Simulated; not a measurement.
# AlGaAsN: the cost of one run

Computed with an electronic-structure code (DFT PBE, scalar-relativistic, plane waves, PAW, unless a step's input says otherwise).

### 1 The structure to begin with

The structure is trigonal, space group R3m (No. 160). Conventional cell: a = 3.656 Å, b = 3.656 Å, c = 17.896 Å, α = 90.00°, β = 90.00°, γ = 120.00°. Around Al (site symmetry 3m) lie 3 As at 2.24 Å and 1 N at 2.24 Å. Around Ga (site symmetry 3m) lie 1 As at 2.24 Å and 3 N at 2.24 Å. Around As (site symmetry 3m) lie 3 Al at 2.24 Å and 1 Ga at 2.24 Å. Around N (site symmetry 3m) lie 1 Al at 2.24 Å and 3 Ga at 2.24 Å.

As a file:

```xyz
4
Lattice="1.8278 1.0553 5.9654 -1.8278 1.0553 5.9654 0.0000 -2.1106 5.9654" Properties=species:S:1:pos:R:3 pbc="T T T"
Al    0.0000    0.0000    0.0043
Ga    0.0000    0.0000    8.9457
As    0.0000    0.0000    6.7062
N     0.0000    0.0000   15.6619
```

The cell was made up by rule, so the compound may not exist in this form.

(A quick probe on a coarse mesh, which set the mesh and smearing, is not shown.)

### 3 Rough relaxation on the coarse mesh

input.yaml reads:

```yaml
crystal:
  lattice:
    - [1.8277921516, 1.0552762908, 5.9653662342]
    - [-1.8277921516, 1.0552762908, 5.9653662342]
    - [0.0, -2.1105525815, 5.9653662342]
  atoms:
    - { symbol: Al, position: [0.00024112, 0.00024112, 0.00024112] }
    - { symbol: Ga, position: [0.49987105, 0.49987105, 0.49987105] }
    - { symbol: As, position: [0.37473107, 0.37473107, 0.37473107] }
    - { symbol: "N", position: [0.87515576, 0.87515576, 0.87515576] }
basis:
  ecutwfc: 420
kpoints:
  mp_grid: { grid: [6, 6, 6] }
hamiltonian:
  xc: pbe
scf:
  occupations: { method: gaussian, width: 0.1 }
output:
  forces: true
  stress: true
  eigenvalues: true
relax:
  adjacent_minimum: "off"
  f_tol: 0.05
  max_steps: 80
  cell: { stress_tol: 0.5 }
```

The run is started by

```sh
dft run input.yaml --threads 2 --pin off --max-ram 7168MiB --backend cpu --events-out ev --progress --plain --runs-dir out
```

What time and memory should one allow on 2 threads of Intel Xeon Platinum 8375C at 2.90GHz (Ice Lake), shared host?

About 20 s, with a peak of 0.48 GiB.
